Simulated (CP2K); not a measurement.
# BSiNH4S (SMILES S[SiH]1BN1) at PM6

Aim: the vertical electron affinity of BSiNH4S at PM6, from 2 runs. 

Program for the calculation: CP2K 2026.2.

3 further runs of the same task are left out: 1 that didn't finish, 2 set aside as unsound or not needed.

## (1) The structure to begin with

BSiNH4S: 8 atoms, total charge 0, spin state singlet. SMILES: `S[SiH]1BN1`. The coordinates come from a PBE0-D4/def2-TZVP relaxation. This is one conformer, not always the lowest.

Bond lengths: S1–Si2 2.130 Å, Si2–B3 1.919 Å, Si2–N4 1.750 Å, B3–N4 1.383 Å, S1–H5 1.344 Å, Si2–H6 1.482 Å, B3–H7 1.188 Å, N4–H8 1.010 Å. Some angles: S1–Si2–B3 124.2°, S1–Si2–N4 118.5°, B3–Si2–N4 44.0°, Si2–B3–N4 61.5°, Si2–N4–B3 74.5°, S1–Si2–H6 108.2°, B3–Si2–H6 127.6°, N4–Si2–H6 114.3°, Si2–S1–H5 95.1°, Si2–B3–H7 162.4°.

## (2) A single-point energy at PM6

qs.inp

```
&GLOBAL
    PROJECT_NAME qs
    RUN_TYPE ENERGY
    PRINT_LEVEL MEDIUM
&END GLOBAL

&FORCE_EVAL
    METHOD QS
    &DFT
        CHARGE 0
        MULTIPLICITY 1
        &QS
            METHOD PM6
            EPS_DEFAULT 1.0E-10
            &SE
                &COULOMB
                    CUTOFF [angstrom] 50
                    RC_RANGE [angstrom] 0
                &END COULOMB
                &EXCHANGE
                    CUTOFF [angstrom] 50
                    RC_RANGE [angstrom] 0
                &END EXCHANGE
            &END SE
        &END QS
        &POISSON
            PERIODIC NONE
            POISSON_SOLVER ANALYTIC
        &END POISSON
        &SCF
            SCF_GUESS ATOMIC
            EPS_SCF 1.0E-07
            MAX_SCF 80
            ADDED_MOS 8
            &DIAGONALIZATION
                ALGORITHM STANDARD
            &END DIAGONALIZATION
            &MIXING
                METHOD DIRECT_P_MIXING
                ALPHA 0.4
            &END MIXING
        &END SCF
        &PRINT
            &MOMENTS
                PERIODIC F
                REFERENCE COM
                MAX_MOMENT 1
            &END MOMENTS
            &MO ON
                ENERGIES T
                OCCUPATION_NUMBERS T
                NDIGITS 6
                &EACH
                    QS_SCF 0
                &END EACH
                ADD_LAST NUMERIC
            &END MO
            &HIRSHFELD OFF
            &END HIRSHFELD
        &END PRINT
    &END DFT
    &SUBSYS
        &CELL
            ABC [angstrom] 15.1 12.6 12.8
            PERIODIC NONE
        &END CELL
        &COORD
            S      5.627300     6.017300     5.842450
            Si     7.499400     6.532900     6.718250
            B      9.176500     5.746500     6.217050
            N      8.825600     6.964100     5.661750
            H      5.009200     7.154000     6.204750
            H      7.247200     7.504200     7.808650
            H     10.090800     4.994400     6.122650
            H      9.224200     7.605600     4.991350
        &END COORD
    &END SUBSYS
&END FORCE_EVAL
```

On the command line:

```bash
OMP_NUM_THREADS=1 cp2k.psmp -i qs.inp > qs.out 2>&1
```

The program printed:

```text
CP2K| version string:                                       CP2K version 2026.2
[...]
 GLOBAL| Method name                                                        CP2K
[...]
 GLOBAL| Run type                                                         ENERGY
[...]
                             - Atoms:                                          8
[...]
                             - Spherical basis functions:                     30
[...]
 Number of electrons:                                                         22
[...]
     1 P_Mix/Diag. 0.40E+00    0.0     0.76223754       -14.7925739369 -1.48E+01
[...]
    37 DIIS/Diag.  0.10E-06    0.0     0.00000010       -19.6913704711 -3.91E-14
  *** SCF run converged in    37 steps ***
  Core-core repulsion energy [eV]:                            999.83410646381674
  Core Hamiltonian energy [eV]:                              -823.52103729999703
  Two-electron integral energy [eV]:                        -1424.28501942956109
  Electronic energy [eV]:                                   -1535.66354701477758
  Total energy [eV]:                                         -535.82944055096073
  Atomic reference energy [eV]:                               537.04893606963390
  Heat of formation [kcal/mol]:                                28.12223696726893
[...]
 SE_DIPOLE| Moment [Debye]         -0.60526422      -2.06609573      -0.13718982
 SE_DIPOLE| Derivative [a.u.]       0.00000000       0.00000000       0.00000000
 ENERGY| Total FORCE_EVAL ( QS ) energy [hartree]            -19.691370471107380
[...]
```

It took 0.86 s on 1 thread of Intel Xeon 6975P-C (Granite Rapids), shared host; peak memory 0.19 GiB.

## (3) The doublet anion

gas.inp

```
&GLOBAL
   PROJECT_NAME gas
   RUN_TYPE ENERGY
   PRINT_LEVEL MEDIUM
&END GLOBAL

&FORCE_EVAL
   METHOD QUICKSTEP
   &DFT
      CHARGE -1
      MULTIPLICITY 2
      UKS T
      &QS
         METHOD PM6
         EPS_DEFAULT 1.0E-10
         &SE
            &COULOMB
               CUTOFF [angstrom] 50
               RC_RANGE [angstrom] 0
            &END COULOMB
            &EXCHANGE
               CUTOFF [angstrom] 50
               RC_RANGE [angstrom] 0
            &END EXCHANGE
         &END SE
      &END QS
      &POISSON
         PERIODIC NONE
         POISSON_SOLVER ANALYTIC
      &END POISSON
      &SCF
         SCF_GUESS ATOMIC
         EPS_SCF 1.0E-07
         MAX_SCF 40
         &OT
            MINIMIZER CG
            PRECONDITIONER FULL_SINGLE_INVERSE
         &END OT
         &OUTER_SCF
            EPS_SCF 1.0E-07
            MAX_SCF 10
         &END OUTER_SCF
      &END SCF
      &PRINT
         &MOMENTS
            PERIODIC F
            REFERENCE COM
            MAX_MOMENT 1
         &END MOMENTS
         &MO_CUBES
            NLUMO 3
            NHOMO -1
            WRITE_CUBE F
         &END MO_CUBES
         &HIRSHFELD OFF
         &END HIRSHFELD
      &END PRINT
   &END DFT
   &SUBSYS
      &CELL
         ABC 15.1 12.6 12.8
         PERIODIC NONE
      &END CELL
      &COORD
         S      5.627300     6.017300     5.842450
         Si     7.499400     6.532900     6.718250
         B      9.176500     5.746500     6.217050
         N      8.825600     6.964100     5.661750
         H      5.009200     7.154000     6.204750
         H      7.247200     7.504200     7.808650
         H     10.090800     4.994400     6.122650
         H      9.224200     7.605600     4.991350
      &END COORD
   &END SUBSYS
&END FORCE_EVAL
```

On the command line:

```bash
OMP_NUM_THREADS=1 cp2k.psmp -i gas.inp -o gas.out
```

The program printed:

```text
CP2K| version string:                                       CP2K version 2026.2
[...]
 GLOBAL| Method name                                                        CP2K
[...]
 GLOBAL| Run type                                                         ENERGY
[...]
                             - Atoms:                                          8
[...]
                             - Spherical basis functions:                     30
[...]
 Number of electrons:                                                         12
[...]
     1 OT CG       0.80E-01    0.0     0.11765174       -15.6068061593 -1.56E+01
[...]
    39 OT CG       0.52E+00    0.0     0.00000009       -19.7363619712 -3.46E-12
  *** SCF run converged in    39 steps ***
  Core-core repulsion energy [eV]:                            999.83410646381674
  Core Hamiltonian energy [eV]:                              -856.96287518948532
  Two-electron integral energy [eV]:                        -1359.84990560760320
  Electronic energy [eV]:                                   -1536.88782799328692
  Total energy [eV]:                                         -537.05372152947007
  Atomic reference energy [eV]:                               537.04893606963390
  Heat of formation [kcal/mol]:                                -0.11035533419396
[...]
 SE_DIPOLE| Moment [Debye]         -3.27075611      -3.94073317      -0.74611023
 SE_DIPOLE| Derivative [a.u.]       0.00000000       0.00000000       0.00000000
 *** WARNING in qs_scf_post_se.F:140 :: Printing of MO cube files not ***
 *** implemented for Semi-Empirical method.                           ***
 ENERGY| Total FORCE_EVAL ( QS ) energy [hartree]            -19.736361971170851
[...]
```

Wall time 2.4 s (1 thread of Intel Xeon 6975P-C (Granite Rapids), shared host); peak memory 0.19 GiB.

## (4) Summary of results

Level: PM6.

| quantity | value |
| --- | --- |
| singlet BSiNH4S: total energy | -19.69137 Eh |
| singlet BSiNH4S: dipole moment | 2.16 D |
| singlet BSiNH4S: HOMO energy | -8.40 eV |
| singlet BSiNH4S: LUMO energy | -0.35 eV |
| singlet BSiNH4S: HOMO–LUMO gap | 8.06 eV |
| singlet BSiNH4S: heat of formation | 28.1 kcal/mol |
| doublet anion: total energy | -19.73636 Eh |
| doublet anion: heat of formation | -0.1 kcal/mol |
| vertical electron affinity (to the doublet anion) | 1.224 eV |

**Reading.** At fixed nuclei the extra electron is bound by 1.22 eV (28 kcal/mol). A minimal valence basis can't be trusted even for the sign of an electron affinity.
